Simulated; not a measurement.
# Alloy of GaAs and InAs (12 of 32 Ga sites exchanged), 64 atoms

How does this alloy cell relax, and what gap do PBEsol and HSE06 give?

All numbers are computed with the unnamed code (PAW, plane waves).

## Step 1: Starting point

64 atoms (12 In, 20 Ga, 32 As); a = 11.645 Å, b = 11.645 Å, c = 11.645 Å, α = 90.00°, β = 90.00°, γ = 90.00°. All atoms were shaken off their sites by about 0.02 Å along each axis.

The runs, in order: (2) PBEsol cell relaxation at the single k point (½, ½, ½), on 1 × NVIDIA GB300 Max-Q with 8 threads of Arm Neoverse-V2; (3) HSE06 single point at the Γ point alone, on 1 × NVIDIA GB300 Max-Q with 8 threads of Arm Neoverse-V2.

## Step 2: Relaxing cell and atoms with PBEsol

in.yaml

```yaml
crystal:
  lattice:
    - [11.644776, 0.000000, 0.000000]
    - [0.000000, 11.644776, 0.000000]
    - [0.000000, 0.000000, 11.644776]
  atoms:
    - { symbol: In, position: [0.001127, 0.998863, 0.998777] }
    - { symbol: In, position: [0.250656, 0.248558, 0.002851] }
    - { symbol: In, position: [0.752347, 0.248570, 0.001833] }
    - { symbol: In, position: [0.754187, 0.752644, 0.498673] }
    - { symbol: In, position: [0.250821, 0.501840, 0.252729] }
    - { symbol: In, position: [0.750293, 0.000208, 0.249594] }
    - { symbol: In, position: [0.749166, 0.498571, 0.751128] }
    - { symbol: In, position: [0.000314, 0.251004, 0.250332] }
    - { symbol: In, position: [0.999718, 0.251144, 0.752452] }
    - { symbol: In, position: [0.001289, 0.751525, 0.249541] }
    - { symbol: In, position: [0.500949, 0.247249, 0.749200] }
    - { symbol: In, position: [0.498633, 0.749108, 0.249393] }
    - { symbol: Ga, position: [0.003308, 0.999996, 0.499491] }
    - { symbol: Ga, position: [0.999554, 0.497782, 0.000499] }
    - { symbol: Ga, position: [0.998730, 0.498005, 0.502546] }
    - { symbol: Ga, position: [0.499382, 0.002184, 0.998513] }
    - { symbol: Ga, position: [0.499967, 0.001096, 0.501290] }
    - { symbol: Ga, position: [0.501376, 0.497507, 0.998256] }
    - { symbol: Ga, position: [0.498540, 0.500624, 0.502380] }
    - { symbol: Ga, position: [0.251023, 0.250328, 0.497033] }
    - { symbol: Ga, position: [0.253083, 0.749559, 0.000684] }
    - { symbol: Ga, position: [0.246436, 0.751476, 0.502263] }
    - { symbol: Ga, position: [0.749590, 0.252601, 0.501718] }
    - { symbol: Ga, position: [0.748222, 0.748574, 0.002808] }
    - { symbol: Ga, position: [0.249481, 0.999108, 0.248962] }
    - { symbol: Ga, position: [0.247921, 0.001637, 0.748480] }
    - { symbol: Ga, position: [0.250475, 0.497839, 0.750251] }
    - { symbol: Ga, position: [0.751658, 0.000506, 0.749881] }
    - { symbol: Ga, position: [0.751667, 0.499548, 0.246905] }
    - { symbol: Ga, position: [0.001001, 0.748790, 0.750926] }
    - { symbol: Ga, position: [0.498855, 0.248866, 0.251820] }
    - { symbol: Ga, position: [0.501335, 0.747983, 0.749353] }
    - { symbol: As, position: [0.122598, 0.127066, 0.121134] }
    - { symbol: As, position: [0.128152, 0.127569, 0.624148] }
    - { symbol: As, position: [0.125511, 0.624638, 0.124685] }
    - { symbol: As, position: [0.124777, 0.623481, 0.624872] }
    - { symbol: As, position: [0.625400, 0.129326, 0.124117] }
    - { symbol: As, position: [0.628224, 0.124514, 0.626857] }
    - { symbol: As, position: [0.623435, 0.625992, 0.124898] }
    - { symbol: As, position: [0.626622, 0.622051, 0.626424] }
    - { symbol: As, position: [0.372733, 0.376055, 0.122278] }
    - { symbol: As, position: [0.373646, 0.375804, 0.624963] }
    - { symbol: As, position: [0.375115, 0.874612, 0.127259] }
    - { symbol: As, position: [0.373013, 0.872014, 0.620610] }
    - { symbol: As, position: [0.877468, 0.374856, 0.128554] }
    - { symbol: As, position: [0.876777, 0.374814, 0.625849] }
    - { symbol: As, position: [0.876096, 0.876314, 0.126932] }
    - { symbol: As, position: [0.874406, 0.874717, 0.622934] }
    - { symbol: As, position: [0.378414, 0.126407, 0.369749] }
    - { symbol: As, position: [0.376351, 0.126310, 0.874501] }
    - { symbol: As, position: [0.376369, 0.626996, 0.374657] }
    - { symbol: As, position: [0.376672, 0.623732, 0.877499] }
    - { symbol: As, position: [0.873320, 0.125947, 0.372427] }
    - { symbol: As, position: [0.872064, 0.123956, 0.878674] }
    - { symbol: As, position: [0.872740, 0.621987, 0.375951] }
    - { symbol: As, position: [0.878543, 0.626588, 0.880372] }
    - { symbol: As, position: [0.123644, 0.371230, 0.376728] }
    - { symbol: As, position: [0.128794, 0.375953, 0.876339] }
    - { symbol: As, position: [0.124593, 0.873035, 0.376657] }
    - { symbol: As, position: [0.125734, 0.876999, 0.874820] }
    - { symbol: As, position: [0.623135, 0.372655, 0.375524] }
    - { symbol: As, position: [0.624026, 0.371830, 0.873576] }
    - { symbol: As, position: [0.624354, 0.871243, 0.372717] }
    - { symbol: As, position: [0.626138, 0.874645, 0.873372] }
kpoints:
  mp_grid: { grid: [1, 1, 1], shift: [0.5, 0.5, 0.5] }
hamiltonian:
  xc: pbesol
scf:
  occupations: { method: fermi_dirac, width: 0.01 }
relax:
  f_tol: 0.03
  max_steps: 80
  escape_saddle: false
  adjacent_minimum: "off"
  cell: { fix: [shape] }
output:
  forces: true
  eigenvalues: true
  populations: true
```

The run is started by

```sh
$ dft run in.yaml --threads 8 --pin off --max-ram 118750MiB --runs-dir r --events-out ev --progress --plain --backend cuda --devices 0,
```

The log of this run was not kept. Its report gave:

```
                           item             value
                    plane waves             31103
                       k points                 1
                          bands               538
                      electrons               896
SCF iterations of the last step                 6
               free energy (eV)      -295197.1658
        E at zero smearing (eV)      -295197.1658
              Fermi energy (eV)             8.106
           largest force (eV/Å)  0.010 on atom 23
                 pressure (GPa)              0.00
```

Wall time 8.9 s (1 × NVIDIA GB300 Max-Q with 8 threads of Arm Neoverse-V2, shared host); peak host memory 2.2 GiB.

Recorded steps of the relaxation (solves on a freshly chosen basis count as rows, and their energies jump a little):

```
accepted step  energy change (eV)  largest force component (eV/Å)  SCF cycles  pressure (GPa)
            1               0.000                           1.868           8            1.16
            2              -3.127                           0.209           7           -0.69
            3              -3.244                           0.091           7            0.16
            4              -3.251                           0.010           6            0.00
            5              -3.254                           0.010           6            0.00
```

Largest shifts, less the median shift:

```
atom  shift (Å)      dx      dy      dz
As37      0.207  -0.193  -0.073   0.015
As41      0.207   0.197   0.001   0.064
As50      0.206  -0.029  -0.202  -0.030
As53      0.206   0.036  -0.049   0.197
As33      0.200   0.082  -0.113   0.143
As60      0.198   0.104  -0.125  -0.112
As40      0.194  -0.192   0.027   0.003
As63      0.180  -0.091   0.094   0.124
```

|  | before | after | change |
| --- | --- | --- | --- |
| a (Å) | 11.645 | 11.658 | +0.11 % |
| b (Å) | 11.645 | 11.658 | +0.11 % |
| c (Å) | 11.645 | 11.658 | +0.11 % |
| volume (Å³/atom) | 24.673 | 24.754 | +0.33 % |

Bond lengths by pair after relaxation (within a distance cut, which drops stretched bonds):

```
 pair  count  mean (Å)  spread (Å)  least   most
As–Ga     80     2.475       0.022  2.424  2.539
As–In     48     2.612       0.015  2.573  2.646
```

Top filled level 7.445 eV, lowest empty level 8.767 eV: 1.32 eV apart at the single k point (½, ½, ½).

## Step 3: HSE06 on the final geometry

in.yaml

```yaml
crystal:
  lattice:
    - [11.657508, 0.000000, 0.000000]
    - [0.000000, 11.657508, 0.000000]
    - [0.000000, 0.000000, 11.657508]
  atoms:
    - { symbol: In, position: [0.002184, 0.993006, 0.995678] }
    - { symbol: In, position: [0.254191, 0.250189, 0.000490] }
    - { symbol: In, position: [0.746133, 0.251839, 0.002973] }
    - { symbol: In, position: [0.751030, 0.749464, 0.504412] }
    - { symbol: In, position: [0.251510, 0.500368, 0.252338] }
    - { symbol: In, position: [0.745634, 0.002657, 0.252462] }
    - { symbol: In, position: [0.750310, 0.504439, 0.750070] }
    - { symbol: In, position: [0.000093, 0.251909, 0.256126] }
    - { symbol: In, position: [0.002235, 0.249798, 0.744569] }
    - { symbol: In, position: [0.002503, 0.748237, 0.250503] }
    - { symbol: In, position: [0.498200, 0.247174, 0.746191] }
    - { symbol: In, position: [0.498061, 0.749146, 0.247678] }
    - { symbol: Ga, position: [0.006304, 0.999865, 0.505214] }
    - { symbol: Ga, position: [0.001356, 0.507803, 0.997090] }
    - { symbol: Ga, position: [0.001424, 0.498963, 0.502254] }
    - { symbol: Ga, position: [0.496957, 0.994466, 0.997503] }
    - { symbol: Ga, position: [0.496743, 0.002277, 0.502273] }
    - { symbol: Ga, position: [0.500787, 0.504137, 0.000536] }
    - { symbol: Ga, position: [0.496786, 0.497802, 0.500539] }
    - { symbol: Ga, position: [0.252857, 0.248125, 0.500999] }
    - { symbol: Ga, position: [0.253120, 0.750034, 0.993269] }
    - { symbol: Ga, position: [0.250473, 0.752019, 0.506558] }
    - { symbol: Ga, position: [0.748524, 0.248961, 0.497914] }
    - { symbol: Ga, position: [0.748132, 0.747985, 0.995961] }
    - { symbol: Ga, position: [0.254171, 0.000068, 0.254411] }
    - { symbol: Ga, position: [0.253487, 0.993129, 0.745651] }
    - { symbol: Ga, position: [0.249343, 0.506154, 0.748284] }
    - { symbol: Ga, position: [0.748887, 0.995515, 0.747925] }
    - { symbol: Ga, position: [0.749435, 0.497166, 0.249552] }
    - { symbol: Ga, position: [0.004800, 0.750103, 0.749620] }
    - { symbol: Ga, position: [0.500153, 0.250024, 0.253660] }
    - { symbol: Ga, position: [0.496415, 0.750981, 0.751632] }
    - { symbol: As, position: [0.129647, 0.118215, 0.133015] }
    - { symbol: As, position: [0.137044, 0.118363, 0.621416] }
    - { symbol: As, position: [0.130079, 0.626947, 0.112084] }
    - { symbol: As, position: [0.122806, 0.626655, 0.624556] }
    - { symbol: As, position: [0.608804, 0.123897, 0.124981] }
    - { symbol: As, position: [0.631081, 0.118545, 0.618548] }
    - { symbol: As, position: [0.631540, 0.619946, 0.119401] }
    - { symbol: As, position: [0.610085, 0.625186, 0.626312] }
    - { symbol: As, position: [0.389581, 0.377019, 0.127347] }
    - { symbol: As, position: [0.367363, 0.379650, 0.620503] }
    - { symbol: As, position: [0.367122, 0.878262, 0.118597] }
    - { symbol: As, position: [0.377110, 0.874643, 0.625719] }
    - { symbol: As, position: [0.878899, 0.387235, 0.123942] }
    - { symbol: As, position: [0.872361, 0.375673, 0.613021] }
    - { symbol: As, position: [0.865359, 0.868232, 0.120723] }
    - { symbol: As, position: [0.884882, 0.878932, 0.632596] }
    - { symbol: As, position: [0.376421, 0.127234, 0.376606] }
    - { symbol: As, position: [0.373872, 0.109810, 0.871517] }
    - { symbol: As, position: [0.373842, 0.627129, 0.388285] }
    - { symbol: As, position: [0.376478, 0.625657, 0.874978] }
    - { symbol: As, position: [0.876382, 0.122629, 0.388909] }
    - { symbol: As, position: [0.867746, 0.119996, 0.868652] }
    - { symbol: As, position: [0.875552, 0.611906, 0.376068] }
    - { symbol: As, position: [0.881973, 0.634588, 0.877376] }
    - { symbol: As, position: [0.127571, 0.374684, 0.389797] }
    - { symbol: As, position: [0.125208, 0.387628, 0.874089] }
    - { symbol: As, position: [0.132619, 0.879293, 0.382247] }
    - { symbol: As, position: [0.134660, 0.867088, 0.864813] }
    - { symbol: As, position: [0.624316, 0.373575, 0.375101] }
    - { symbol: As, position: [0.616773, 0.381898, 0.878723] }
    - { symbol: As, position: [0.616543, 0.880123, 0.382917] }
    - { symbol: As, position: [0.624014, 0.872184, 0.873465] }
kpoints:
  mp_grid: { grid: [1, 1, 1] }
hamiltonian:
  xc: hse06
scf:
  occupations: { method: fermi_dirac, width: 0.01 }
output:
  forces: true
  eigenvalues: true
  populations: true
  eigenstates: { kpoints: [[0, 0, 0]], e_range: [-6.0, 6.0], localisation: true }
```

The run is started by

```sh
$ dft run in.yaml --threads 8 --pin off --max-ram 118750MiB --runs-dir r --events-out ev --progress --plain --backend cuda --devices 0,
```

Log:

```text
Pseudopotentials: kind: paw
Functional definition: HSE06
  parameter a = 0.25
  parameter omega = 0.11/bohr
  exchange = pbe_x - a*pbe_x_sr(omega) + a*exact_x_sr(omega)
  correlation = pbe_c
Crystal: 64 atoms, lattice volume = 1584.226 Å³
Basis set: ecut = 420 eV, 31103 PW (Γ), exchange–correlation on 160×160×160 points (8 copies of the dense FFT grid, shifted against one another)
Bands: 538, of which v1, the nominal top of the filled ones, is band 448 counted from 1 (447 counted from 0)
Symmetry: 1 space group operations
Space group: P1 (ITA 1), of the structure as read, at distance tolerance 1.2e-4 Å
k-points: 1
Non-local potential: In, projectors of the file, l = 0: 2, l = 1: 2, l = 2: 2, l = 3: 2
Non-local potential: Ga, projectors of the file, l = 0: 2, l = 1: 2, l = 2: 3, l = 3: 1
Non-local potential: As, projectors of the file, l = 0: 2, l = 1: 2, l = 2: 3, l = 3: 1
PAW form: soft (Blöchl's): semilocal exchange-correlation on the pseudo side does not see the compensation charge
PAW frozen core: In, regenerated for the run's functional, and the local potential with it (the file was generated under x = pbe(κ = 0.804, μ = 0.2195149727645171), c = pbe(β = 0.06672455060314922))
PAW frozen core: Ga, regenerated for the run's functional, and the local potential with it (the file was generated under x = pbe(κ = 0.804, μ = 0.2195149727645171), c = pbe(β = 0.06672455060314922))
PAW frozen core: As, regenerated for the run's functional, and the local potential with it (the file was generated under x = pbe(κ = 0.804, μ = 0.2195149727645171), c = pbe(β = 0.06672455060314922))
PAW one-centre angular grid: In, 590 points (default); XC on 64 Gauss nodes
PAW one-centre angular grid: Ga, 590 points (default); XC on 64 Gauss nodes
PAW one-centre angular grid: As, 590 points (default); XC on 64 Gauss nodes
Initial density: superposition of atomic densities (neutral atoms: chi_scale 0, normalization atom), corrected by the library's trained network
Initial wavefunctions: pseudopotential atomic-orbital guess
Functional: x = pbe(κ = 0.804, μ = 0.2195149727645171), c = pbe(β = 0.06672455060314922), warm-up for x = pbe(κ = 0.804, μ = 0.2195149727645171) + 0.25 (exact − pbe) at short range (hse, ω = 0.20786987370883472 Å⁻¹), c = pbe(β = 0.06672455060314922); HSE06 as pw.x's `hse` composes it (authors' and Libxc's form: `xc: wpbeh`)
SCF iter   1: F=—  HF=-298243.394658 eV  |F-HF|=—  |Δ(HF+E_count)|=         —  Δρ=1.58e-3  dr2=5.91e-2  ethr=1.77e-3  ⟨swp⟩=17.0  Hψ=2238  notcnv=0
preconditioner: auto → Kerker (q_TF=auto, 2.481 Å⁻¹)  [metal: Δε(μ)=0.021 eV  Ē_g=14.241 eV  σ=0.010 eV  W_gap=0.46  n_scr=436 (ndim 8)  ℏωp=22.4 eV  f_vac=0.095  D(μ)=105.00/eV (n_scr^D=1140)]
SCF iter   2: F=—  HF=-298243.396266 eV  |F-HF|=—  |Δ(HF+E_count)|=   1.61e-3  Δρ=6.46e-4  dr2=1.09e-2  ethr=6.60e-6  ⟨swp⟩=16.0  Hψ=1974  notcnv=0  defer=22
SCF iter   3: F=—  HF=-298243.395710 eV  |F-HF|=—  |Δ(HF+E_count)|=   5.56e-4  Δρ=2.78e-4  dr2=2.94e-3  ethr=1.22e-6  ⟨swp⟩=14.0  Hψ=1315  notcnv=0  defer=20
[... 6 lines left out ...]
SCF iter  10: F=—  HF=-298243.395810 eV  |F-HF|=—  |Δ(HF+E_count)|=   5.47e-8  Δρ=2.90e-6  dr2=6.52e-7  ethr=2.17e-10  ⟨swp⟩=6.0  Hψ=1271  notcnv=0  defer=8
[... 6 lines left out ...]
SCF 1 converged in 16 iterations: F = -298243.395810 eV  dr2 = 5.89e-10
the semilocal start has a gap of 0.014 eV: under exact exchange another state, often on complex orbitals, can lie lower than the one that it leads to. A single point with scf.lower_state_search: full and scf.eigensolver.gamma_real: false can look for it
[... 2 lines left out ...]
Functional: x = pbe(κ = 0.804, μ = 0.2195149727645171) + 0.25 (exact − pbe) at short range (hse, ω = 0.20786987370883472 Å⁻¹), c = pbe(β = 0.06672455060314922); HSE06 as pw.x's `hse` composes it (authors' and Libxc's form: `xc: wpbeh`)
[... 54 lines left out ...]
  atom  14  Ga     0.01077491    -0.00248077    -0.00330959
  atom  15  Ga     0.00152088     0.00548843     0.00325173
  atom  16  Ga    -0.01491361     0.00509782    -0.00432282
  atom  17  Ga     0.00478119    -0.01055768     0.00158894
  atom  18  Ga    -0.00837723    -0.00475342    -0.00701036
  atom  19  Ga    -0.00798100     0.01040989     0.01348574
  atom  20  Ga     0.00138223     0.00052500     0.01256068
  atom  21  Ga    -0.00720665     0.00176214     0.00660714
  atom  22  Ga     0.00278005    -0.00218678    -0.00941261
  atom  23  Ga    -0.00086175     0.00151884     0.02455330
  atom  24  Ga     0.00343482     0.00559750     0.00134311
  atom  25  Ga    -0.00698218    -0.00207565     0.00017572
  atom  26  Ga     0.00211388     0.01081963     0.00939887
  atom  27  Ga    -0.00015153    -0.00990242    -0.00187406
  atom  28  Ga     0.00413945     0.00622814    -0.00089208
  atom  29  Ga     0.00284544     0.01499308     0.00346784
  atom  30  Ga    -0.00215327     0.00724440    -0.00734444
  atom  31  Ga    -0.01377310     0.00261888     0.00106095
  atom  32  Ga     0.00446856    -0.00425838    -0.00813189
  atom  33  As    -0.00056707     0.01102869    -0.05985532
  atom  34  As    -0.07864442     0.03110625     0.01955531
  atom  35  As    -0.02341822     0.00503967     0.06444821
  atom  36  As     0.05802888    -0.03138382    -0.00078782
  atom  37  As     0.03803307    -0.00925209    -0.03759459
  atom  38  As    -0.00724423     0.01124046     0.04414369
  atom  39  As     0.00197230     0.01888168     0.05641340
  atom  40  As     0.03265522     0.00944522    -0.03144135
  atom  41  As    -0.08490897    -0.02847655    -0.03098438
  atom  42  As     0.02957817     0.03049803     0.04919627
  atom  43  As     0.02557347     0.00654284     0.03769732
  atom  44  As     0.02898799    -0.04058012    -0.04362668
  atom  45  As    -0.01424772    -0.02985438    -0.00621363
  atom  46  As    -0.00346665    -0.02306481     0.06839113
  atom  47  As     0.05534833     0.02414221     0.01895685
  atom  48  As    -0.05536029    -0.00220979    -0.05234277
  atom  49  As    -0.01158767    -0.03216917    -0.02322359
  atom  50  As     0.00893292     0.08385305     0.04455447
  atom  51  As     0.01328082     0.00907094    -0.01932283
  atom  52  As    -0.00630336    -0.03758056    -0.04429209
  atom  53  As     0.01460128    -0.01798743    -0.02957630
  atom  54  As     0.03213127     0.01467705     0.02268811
  atom  55  As    -0.02977320     0.07290596    -0.01869704
  atom  56  As    -0.02747022    -0.04320617    -0.00317194
  atom  57  As     0.00092368     0.01494581    -0.05977147
  atom  58  As     0.03150988    -0.06184096    -0.00749504
  atom  59  As    -0.02665060    -0.02422522    -0.03399330
  atom  60  As    -0.05564381     0.05679105     0.07879147
  atom  61  As     0.00978987     0.03887674     0.00673986
  atom  62  As     0.02433423    -0.03963757    -0.03245715
  atom  63  As     0.02387360    -0.05569373     0.00224710
  atom  64  As     0.00286285     0.02745738    -0.00658592
  max |Σ_I F_I| component: 7.21e-4 eV/Å
--- Band table (eV) ---
[... 1 line left out ...]
--- Löwdin populations: 64 sites ---
  site symbol       q [e]
     0     In     12.6405
     1     In     12.6436
     2     In     12.6496
     3     In     12.6478
     4     In     12.6555
     5     In     12.6550
     6     In     12.6550
     7     In     12.6582
     8     In     12.6513
     9     In     12.6520
    10     In     12.6560
    11     In     12.6549
    12     Ga     12.8591
    13     Ga     12.8605
    14     Ga     12.8674
    15     Ga     12.8588
    16     Ga     12.8661
    17     Ga     12.8673
    18     Ga     12.8577
    19     Ga     12.8746
    20     Ga     12.8759
    21     Ga     12.8667
    22     Ga     12.8661
    23     Ga     12.8685
    24     Ga     12.8589
    25     Ga     12.8830
    26     Ga     12.8591
    27     Ga     12.8602
    28     Ga     12.8597
    29     Ga     12.8849
    30     Ga     12.8744
    31     Ga     12.8744
    32     As     15.2646
    33     As     15.1419
    34     As     15.2021
    35     As     15.0845
    36     As     15.2073
    37     As     15.1442
    38     As     15.1428
    39     As     15.2045
    40     As     15.2035
    41     As     15.1440
    42     As     15.1458
    43     As     15.0801
    44     As     15.2061
    45     As     15.2025
    46     As     15.2647
    47     As     15.1439
    48     As     15.0849
    49     As     15.2016
    50     As     15.2032
    51     As     15.0838
    52     As     15.2058
    53     As     15.2639
    54     As     15.2025
    55     As     15.1418
    56     As     15.2024
    57     As     15.2034
    58     As     15.1435
    59     As     15.1380
    60     As     15.0906
    61     As     15.2628
    62     As     15.2635
    63     As     15.0880
  spilling = 0.001423 (of n_electrons = 896.000000)
```

Wall time 68 s (1 × NVIDIA GB300 Max-Q with 8 threads of Arm Neoverse-V2, shared host); peak host memory 6 GiB.

The semilocal start had a very small gap; under exact exchange a lower state may exist.

Spacing of the frontier levels at the Γ point alone: 0.84 eV (7.546 to 8.390 eV).

The states next to the gap (eigenstates.tsv), from the top filled level:

```
level (eV)  spin  filling  atoms sharing it  main element  its share  largest atom
     -0.03  both     2.00              48.7            As       0.76             –
     -0.02  both     2.00              47.9            As       0.77             –
      0.00  both     2.00              45.1            As       0.77             –
      0.84  both     0.00              55.8            Ga       0.42             –
```

The largest force by HSE06 is 0.11 eV/Å, on As60: the geometry is not this level's minimum.

## Step 4: Summary of results

| level | time | k points | top filled to lowest empty (eV) |
| --- | --- | --- | --- |
| PBEsol, relaxation | 8.9 s (GPU) | (½, ½, ½) | 1.32 |
| HSE06 | 68 s (GPU) | Γ | 0.84 |

```
     quantity                                                                         value
   relaxation                                              5 recorded steps, 3.25 eV gained
largest shift                                                0.21 Å (As37 and others alike)
 relaxed cell  a = 11.658 Å, b = 11.658 Å, c = 11.658 Å, α = 90.00°, β = 90.00°, γ = 90.00°
   mean bonds                                                    As–Ga 2.475, As–In 2.612 Å
```

**In words.** The relaxation lowers the energy by 3.25 eV; the largest shift is 0.21 Å (As37 and others alike), while the volume changes by +0.3 %. The mean lengths of the listed bonds run from As–Ga 2.47 Å to As–In 2.61 Å. Rows on different k points differ by sampling as well as by level. No spin–orbit coupling is included; with elements this heavy it would shift the edges. With one k point the spacing samples only the states that fold onto it, so it can exceed the gap over the zone.
